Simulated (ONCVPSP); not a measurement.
# Pseudopotential generation for zinc: ONCV, PBEsol

Task: generate the file, and judge it by its errors in other configurations, its logarithmic derivatives, its ghosts and its cutoff.

Program: ONCVPSP 4.0.1.1 (patched build). Reference atom: PBEsol, scalar-relativistic, spherical and spin-unpolarised. All values are calculated.

### 1 The atom and the settings

Typed settings, in words:

```json
{"element": "zinc (Zn, Z = 30)", "type": "optimised norm-conserving Vanderbilt (ONCV)", "frozen core": "[Ne]", "valence charge": "20", "reference configuration": "3s2 3p6 3d10 4s2", "partial waves": "3s+4s: rc 1.20 bohr, ncon 4, nbas 8, qcut 12.6 1/bohr, 2 projectors; 3p: rc 1.15 bohr, ncon 3, nbas 7, qcut 11.3 1/bohr, 2 projectors, debl 3.5 Ha; 3d: rc 0.70 bohr, ncon 5, nbas 8, qcut 13.7 1/bohr, 2 projectors, debl 0.7 Ha", "local potential": "polynomial inside 0.60 bohr (lpopt 3, dvloc0 2 Ha)", "core correction": "Teter function, fcfact 2.25, rcfact 1.75"}
```

### 2 The generation run

File Zn.dat:

```
# ATOM AND REFERENCE CONFIGURATION
# atsym  z   nc   nv     iexc    psfile
  Zn 30.00    3    4  -116133      upf
#
#   n    l    f
    1    0    2.00
    2    0    2.00
    2    1    6.00
    3    0    2.00
    3    1    6.00
    3    2   10.00
    4    0    2.00
#
# PSEUDOPOTENTIAL AND OPTIMIZATION
# lmax
    2
#
#   l,   rc,      ep,       ncon, nbas, qcut
    0    1.20    0.00    4    8   12.60
    1    1.15    0.00    3    7   11.30
    2    0.70    0.00    5    8   13.70
#
# LOCAL POTENTIAL
# lloc, lpopt,  rc(5),   dvloc0
    4    3    0.60    2.00
#
# VANDERBILT-KLEINMAN-BYLANDER PROJECTORs
# l, nproj, debl
    0    2    2.10
    1    2    3.50
    2    2    0.70
#
# MODEL CORE CHARGE
# icmod, fcfact, rcfact
    3    2.25    1.75
#
# LOG DERIVATIVE ANALYSIS
# epsh1, epsh2, depsh
   -6.00    5.00    0.04
#
# OUTPUT GRID
# rlmax, drl
    6.00    0.01
#
# TEST CONFIGURATIONS
# ncnf
    4
# nvcnf
#   n    l    f
    4
    3    0    2.00
    3    1    6.00
    3    2   10.00
    4    0    1.00
#
    4
    3    0    2.00
    3    1    6.00
    3    2   10.00
    4    0    0.00
#
    4
    3    0    2.00
    3    1    6.00
    3    2    9.00
    4    0    0.00
#
    5
    3    0    2.00
    3    1    6.00
    3    2   10.00
    4    0    1.00
    4    1    1.00
#
```

Started as:

```
$ oncvpsp.x < Zn.dat > Zn.out
```

What the program wrote to Zn.out (without the consistency checks and plot data):

```text
ONCVPSP  (Optimized Norm-Conservinng Vanderbilt PSeudopotential)
scalar-relativistic version 4.0.1.1, modified

#   n    l    f        energy (Ha)
    1    0    2.00    -3.4975222E+02
    2    0    2.00    -4.2529183E+01
    2    1    6.00    -3.6876660E+01
    3    0    2.00    -4.7378355E+00
    3    1    6.00    -3.0596018E+00
    3    2   10.00    -3.7369768E-01
    4    0    2.00    -2.2043144E-01

Reference configufation results
  iterations    29
  all-electron total energy (Ha)   -1.79460084D+03

Begin loop to  construct optimized pseudo wave functions
and semi-local pseudopoentials for all angular momenta

Calculating optimized projector #   1

 for l=   0

    Fraction of norm inside rc  0.960591
    Optimizing pswf for qcut=  12.61 a_B^-1,  ecut=  79.51 Ha
    Residual kinetic energy error=  2.88D-08 Ha

    Energy error per electron        Cutoff
         Ha          eV             Ha
         0.01000     0.27211       32.51
         0.00100     0.02721       45.39
         0.00010     0.00272       55.54
         0.00001     0.00027       63.03

Calculating optimized projector #   2

 for l=   0

    Fraction of norm inside rc  0.042825
    Optimizing pswf for qcut=  12.61 a_B^-1,  ecut=  79.51 Ha
    Residual kinetic energy error=  2.02D-08 Ha

    Energy error per electron        Cutoff
         Ha          eV             Ha
         0.01000     0.27211       11.43
         0.00100     0.02721       37.91
         0.00010     0.00272       50.93
         0.00001     0.00027       60.97

   Wellstate for l =  1  n =  4
     eigenvalue =   0.4404
     asymptotic potential =   0.9404
     half-point radius =  2.4438

Calculating optimized projector #   1

 for l=   1

    Fraction of norm inside rc  0.919170
    Optimizing pswf for qcut=  11.30 a_B^-1,  ecut=  63.81 Ha
    Residual kinetic energy error=  1.45D-06 Ha

    Energy error per electron        Cutoff
         Ha          eV             Ha
         0.01000     0.27211       37.26
         0.00100     0.02721       45.88
         0.00010     0.00272       53.22
         0.00001     0.00027       58.90

Calculating optimized projector #   2

 for l=   1

    Fraction of norm inside rc  0.058877
    Optimizing pswf for qcut=  11.30 a_B^-1,  ecut=  63.81 Ha
    Residual kinetic energy error=  4.85D-07 Ha

    Energy error per electron        Cutoff
         Ha          eV             Ha
         0.01000     0.27211       30.00
         0.00100     0.02721       40.71
         0.00010     0.00272       49.38
         0.00001     0.00027       56.38

   Wellstate for l =  2  n =  4
     eigenvalue =   0.3263
     asymptotic potential =   0.8263
     half-point radius =  6.5554

Calculating optimized projector #   1

 for l=   2

    Fraction of norm inside rc  0.428048
    Optimizing pswf for qcut=  13.73 a_B^-1,  ecut=  94.21 Ha
    Residual kinetic energy error=  9.33D-02 Ha

    Energy error per electron        Cutoff
         Ha          eV             Ha
         0.01000     0.27211      336.92
         0.00100     0.02721      437.47
         0.00010     0.00272      489.69
         0.00001     0.00027      584.62

Calculating optimized projector #   2

 for l=   2

    Fraction of norm inside rc  0.021857
    Optimizing pswf for qcut=  13.73 a_B^-1,  ecut=  94.21 Ha
    Residual kinetic energy error=  4.21D-03 Ha

    Energy error per electron        Cutoff
         Ha          eV             Ha
         0.01000     0.27211       79.54
         0.00100     0.02721      313.09
         0.00010     0.00272      570.98
         0.00001     0.00027      636.25

Construct Vanderbilt / Kleinmman-Bylander projectors

B matrix Hermiticity error, ll=   0
   1   2    5.5369E-04

  Orthonormal projector coefficients  2.1743E+01  3.9289E+00

B matrix Hermiticity error, ll=   1
   1   2    5.2577E-04

  Orthonormal projector coefficients  1.2223E+01  2.9209E+00

B matrix Hermiticity error, ll=   2
   1   2    5.4765E-05

  Orthonormal projector coefficients -3.2827E+02 -1.6116E+01

Model core correction analysis
  based on d2Exc/dn_idn_j

d2excae - all-electron derivatives

   -4.324473D-02   -4.037600D-02   -3.002355D-02   -1.792478D-03
   -4.037615D-02   -3.898227D-02   -2.963620D-02   -2.152193D-03
   -3.002387D-02   -2.963638D-02   -2.745683D-02   -6.310749D-03
   -1.792439D-03   -2.152084D-03   -6.309394D-03   -3.382482D-02

d2excps - pseudofunction derivatives with no core correction

   -4.888081D-02   -4.177381D-02   -3.361327D-02   -2.213338D-03
   -4.177440D-02   -4.033657D-02   -3.297722D-02   -2.211599D-03
   -3.361384D-02   -3.297737D-02   -2.987349D-02   -6.474973D-03
   -2.213349D-03   -2.211488D-03   -6.473622D-03   -3.384940D-02

rms 2nd derivative error    2.396132E-03

rmatch, rhocmatch    0.3264  106.9617

Teter function model core charge with specified parameters

d2excps - pseudofunction derivatives with core correction

   -3.918200D-02   -3.753387D-02   -3.020136D-02   -1.663413D-03
   -3.753384D-02   -3.735924D-02   -3.023423D-02   -1.979341D-03
   -3.020150D-02   -3.023438D-02   -2.722329D-02   -6.292567D-03
   -1.663357D-03   -1.979223D-03   -6.291211D-03   -3.381832D-02

rms 2nd derivative error    1.504643E-03

Pseudoatom total energy -227.488822

Diagnostic tests using Vanderbilt-Kleinman-Bylander pseudopotentials
  1 or more projectors used as specified by nproj input data

   l    rcore       rmatch      e in        delta e   norm test  slope test

   0   1.2024657   1.2389752  -4.7378355   0.0000103   1.0002621   1.0002384
   0   1.2024657   1.2389752  -0.2204314   0.0000065   1.0000474   1.0000370

   1   1.1531527   1.1881649  -3.0596018   0.0000205   1.0001906   1.0002038
   1   1.1531527   1.1881649   0.4403982   0.0001340   1.0004097   1.0004097

   2   0.7018664   0.7231765  -0.3736977   0.0000556   1.0001744   1.0001239
   2   0.7018664   0.7231765   0.3263023   0.0000035   1.0004846   1.0004846

 Testing for bound ghosts
   n   l    E NL Schr. Eq   E Basis Diag.   E Cutoff

   1   0       -4.737825       -4.737822    182.84
   2   0       -0.220425       -0.059012    182.84

   2   1       -3.059581       -3.059543    168.23

   3   2       -0.373642       -0.282190    697.63

 Testing for highly-localized positive-energy ghosts
       l    <radius>/rc     E Basis Diag.   E Cutoff

       2        0.580730        2.886758    697.63  WARNING - GHOST(+)

       2        0.527297      153.399300    697.63  WARNING - GHOST(+)

Test configuration 0

   n   l     f        eae           eps        diff
   1   0  2.0000 -349.75222059
   2   0  2.0000  -42.52918286
   2   1  6.0000  -36.87665973
   3   0  2.0000   -4.73783554   -4.73782520    1.03D-05
   3   1  6.0000   -3.05960177   -3.05958130    2.05D-05
   3   2 10.0000   -0.37369768   -0.37364207    5.56D-05
   4   0  2.0000   -0.22043144   -0.22042493    6.51D-06

    Total energies and differences
      AE_ref= -1.79460084D+03  AE_tst= -1.79460084D+03  dif=  0.00D+00
      PS_ref= -2.27488822D+02  PS_tst= -2.27488822D+02  dif=  8.95D-12
      PSP excitation error= -8.95D-12

Test configuration 1

   n   l     f        eae           eps        diff
   1   0  2.0000 -350.10909878
   2   0  2.0000  -42.87852933
   2   1  6.0000  -37.22663779
   3   0  2.0000   -5.09328912   -5.09291927    3.70D-04
   3   1  6.0000   -3.41559161   -3.41540865    1.83D-04
   3   2 10.0000   -0.72736627   -0.72736064    5.64D-06
   4   0  1.0000   -0.51395943   -0.51391807    4.14D-05

    Total energies and differences
      AE_ref= -1.79460084D+03  AE_tst= -1.79423701D+03  dif=  3.64D-01
      PS_ref= -2.27488822D+02  PS_tst= -2.27124978D+02  dif=  3.64D-01
      PSP excitation error= -1.69D-05

Test configuration 2

   n   l     f        eae           eps        diff
   1   0  2.0000 -350.52298413
   2   0  2.0000  -43.28058947
   2   1  6.0000  -37.62968109
   3   0  2.0000   -5.50350710   -5.50266175    8.45D-04
   3   1  6.0000   -3.82627288   -3.82584589    4.27D-04
   3   2 10.0000   -1.13319042   -1.13327172   -8.13D-05

    Total energies and differences
      AE_ref= -1.79460084D+03  AE_tst= -1.79356270D+03  dif=  1.04D+00
      PS_ref= -2.27488822D+02  PS_tst= -2.26450674D+02  dif=  1.04D+00
      PSP excitation error= -7.95D-06

Test configuration 3

   n   l     f        eae           eps        diff
   1   0  2.0000 -351.31403572
   2   0  2.0000  -44.09095770
   2   1  6.0000  -38.43814232
   3   0  2.0000   -6.27376670   -6.27547939   -1.71D-03
   3   1  6.0000   -4.58887715   -4.58906857   -1.91D-04
   3   2  9.0000   -1.86279921   -1.86298594   -1.87D-04

    Total energies and differences
      AE_ref= -1.79460084D+03  AE_tst= -1.79207401D+03  dif=  2.53D+00
      PS_ref= -2.27488822D+02  PS_tst= -2.24961723D+02  dif=  2.53D+00
      PSP excitation error= -2.75D-04

Test configuration 4

   n   l     f        eae           eps        diff
   1   0  2.0000 -349.83442983
   2   0  2.0000  -42.60701493
   2   1  6.0000  -36.95476703
   3   0  2.0000   -4.82001764   -4.81986085    1.57D-04
   3   1  6.0000   -3.14202053   -3.14193554    8.50D-05
   3   2 10.0000   -0.45426704   -0.45426255    4.49D-06
   4   0  1.0000   -0.27236440   -0.27234655    1.78D-05
   4   1  1.0000   -0.07695347   -0.07694736    6.11D-06

    Total energies and differences
      AE_ref= -1.79460084D+03  AE_tst= -1.79441244D+03  dif=  1.88D-01
      PS_ref= -2.27488822D+02  PS_tst= -2.27300419D+02  dif=  1.88D-01
      PSP excitation error= -1.24D-05
```

It took 3.8 s on 1 thread of Intel Xeon 6975P-C, shared host.

Partial waves on a coarse radial grid (AE all-electron, PS pseudo):

| r (bohr) | 3p AE | 3p PS |
| --- | --- | --- |
| 0.060 | -0.4416 | 0.0355 |
| 0.120 | -0.6736 | 0.1373 |
| 0.180 | -0.4773 | 0.2922 |
| 0.240 | -0.0708 | 0.4812 |
| 0.300 | 0.3638 | 0.6821 |
| 0.360 | 0.7321 | 0.8731 |
| 0.420 | 1.0011 | 1.0358 |
| 0.480 | 1.1702 | 1.1572 |
| 0.540 | 1.2552 | 1.2314 |
| 0.600 | 1.2755 | 1.2587 |
| 0.660 | 1.2489 | 1.2436 |
| 0.720 | 1.1915 | 1.1951 |
| 0.780 | 1.1151 | 1.1228 |
| 0.840 | 1.0287 | 1.0365 |
| 0.900 | 0.9384 | 0.9442 |
| 0.960 | 0.8486 | 0.8518 |
| 1.020 | 0.7621 | 0.7632 |
| 1.080 | 0.6806 | 0.6807 |
| 1.140 | 0.6050 | 0.6049 |
| 1.200 | 0.5358 | 0.5357 |
| 1.260 | 0.4730 | 0.4729 |
| 1.320 | 0.4165 | 0.4164 |
| 1.380 | 0.3658 | 0.3658 |
| 1.440 | 0.3208 | 0.3208 |
| 1.500 | 0.2808 | 0.2808 |
| 1.560 | 0.2455 | 0.2455 |

Densities times 4π (e/bohr³); a dash where the program caps the true core:

| r (bohr) | pseudo valence | true core | model core |
| --- | --- | --- | --- |
| 0.060 | 20.05 | – | 232.4 |
| 0.180 | 47.76 | – | 175.3 |
| 0.300 | 97.55 | 171.1 | 98.11 |
| 0.420 | 112.4 | 19.29 | 39.19 |
| 0.540 | 79.93 | 2.011 | 10.34 |
| 0.660 | 51.93 | 0.2018 | 1.487 |
| 0.780 | 31.26 | 0.02034 | 0.06012 |
| 0.900 | 17.95 | 0.002048 | 0.002926 |
| 1.020 | 10.28 | 0.00021 | 0.002742 |
| 1.140 | 6.036 | 2.17e-05 | 1.16e-06 |
| 1.260 | 3.692 | 2.316e-06 | 0.0002259 |
| 1.380 | 2.363 | 2e-07 | 2.256e-05 |
| 1.500 | 1.588 | 0 | 1.829e-05 |

### 3 The configuration tests of the same run

The tests as a table, with energies relative to 3s2 3p6 3d10 4s2.

```tsv
valence configuration	charge	ΔE all-electron (eV)	error AE − PS (meV)
3s2 3p6 3d10 4s1	+1	9.900	-0.5
3s2 3p6 3d10 4s0	+2	28.249	-0.2
3s2 3p6 3d9 4s0	+3	68.758	-7.5
3s2 3p6 3d10 4s1 4p1	0	5.126	-0.3
```

### 4 Scattering by logarithmic derivatives

Taken from the files of the generation run. The phase is arctan(r·R′/R) of the radial function R, unwrapped, with energies in Ha. A pole is an energy at which the radial function vanishes at the test radius. The pseudo phase is shifted by a multiple of π to meet the all-electron one at the reference energy. Levels narrower than the energy grid can be missing from the poles. The last column is the largest difference on the grid between −0.5 and +0.5 Ha.

| channel | radius (bohr) | reference (Ha) | poles AE | poles PS | window around the reference with phases within 0.05 rad (Ha) | largest difference near zero (rad) |
| --- | --- | --- | --- | --- | --- | --- |
| s | 1.22 | -0.22 | -4.17 | -4.17 | the whole range | 0.000 |
| p | 1.17 | -3.06 | -2.16 | -2.16 | the whole range | 0.000 |
| d | 0.71 | -0.37 | none | 2.75 | below 2.7 | 0.000 |

Phases (rad) along the scan:

| E (Ha) | p AE | p PS | s AE | s PS |
| --- | --- | --- | --- | --- |
| -5.96 | 1.069 | 1.069 | 0.710 | 0.710 |
| -5.40 | 0.961 | 0.961 | -0.281 | -0.281 |
| -4.84 | 0.752 | 0.752 | -1.254 | -1.254 |
| -4.28 | 0.259 | 0.259 | -1.539 | -1.539 |
| -3.72 | -0.655 | -0.655 | -1.665 | -1.665 |
| -3.16 | -1.224 | -1.224 | -1.744 | -1.744 |
| -2.60 | -1.465 | -1.465 | -1.808 | -1.808 |
| -2.04 | -1.594 | -1.594 | -1.868 | -1.868 |
| -1.48 | -1.681 | -1.681 | -1.933 | -1.933 |
| -0.92 | -1.752 | -1.752 | -2.010 | -2.010 |
| -0.36 | -1.817 | -1.817 | -2.109 | -2.109 |
| 0.20 | -1.885 | -1.885 | -2.246 | -2.246 |
| 0.76 | -1.963 | -1.963 | -2.450 | -2.450 |
| 1.32 | -2.061 | -2.061 | -2.758 | -2.758 |
| 1.88 | -2.195 | -2.195 | -3.176 | -3.177 |
| 2.44 | -2.392 | -2.392 | -3.602 | -3.603 |
| 3.00 | -2.689 | -2.689 | -3.921 | -3.923 |
| 3.56 | -3.103 | -3.103 | -4.132 | -4.133 |
| 4.12 | -3.541 | -3.540 | -4.271 | -4.272 |
| 4.68 | -3.877 | -3.876 | -4.367 | -4.369 |

### 5 Convergence and ghost test

Read off the output, the cutoffs (Ha) at which the residual kinetic energy of the hardest occupied pseudo-wave falls to 1 and 0.1 mHa per electron: 437 Ha and 490 Ha.

The program's own ghost test: no bound ghost flagged; GHOST(+) flagged for d at 78.6 eV, d at 4174.2 eV.

Cutoff (Ha) at which the first wave of each channel reaches a given error (Ha per electron):

| error | s | p | d |
| --- | --- | --- | --- |
| 1.0e-02 | 32.5 | 37.3 | 336.9 |
| 3.2e-03 | 39.6 | 41.9 | 398.6 |
| 1.0e-03 | 45.4 | 45.9 | 437.5 |
| 3.2e-04 | 50.6 | 50.0 | 465.2 |
| 1.0e-04 | 55.5 | 53.2 | 489.7 |
| 3.2e-05 | 59.5 | 56.3 | 510.9 |
| 1.0e-05 | 63.0 | 58.9 | 584.6 |

### 6 What came out

| quantity | value |
| --- | --- |
| cutoffs for 1 and 0.1 mHa per electron, occupied waves | 437 Ha and 490 Ha |
| bound ghosts | none found |
| GHOST(+) flags | d at 79 eV, d at 4174 eV |
| largest test error (AE − PS) | -7.5 meV, for 3s2 3p6 3d9 4s0 |
| largest phase difference near zero energy, channels read | 0.000 rad |
| rms error of d²Exc/dn², without and with the model core | 2.40 and 1.50 mHa |

What this shows: The worst unpolarised test, 3s2 3p6 3d9 4s0, is off by 7.5 meV on 68.8 eV; by total energies transferability rates as good. By its cutoff, 437 Ha for the looser tolerance, it is very hard. At the looser tolerance the 3d wave is the slowest; 3p needs 46 Ha. No bound ghost shows below the valence levels. Near zero energy the phases of the channels with partial waves agree within 0.001 rad. The program also flags highly localised states, GHOST(+) (d). These are tests on the free atom; a crystal test is still owed.
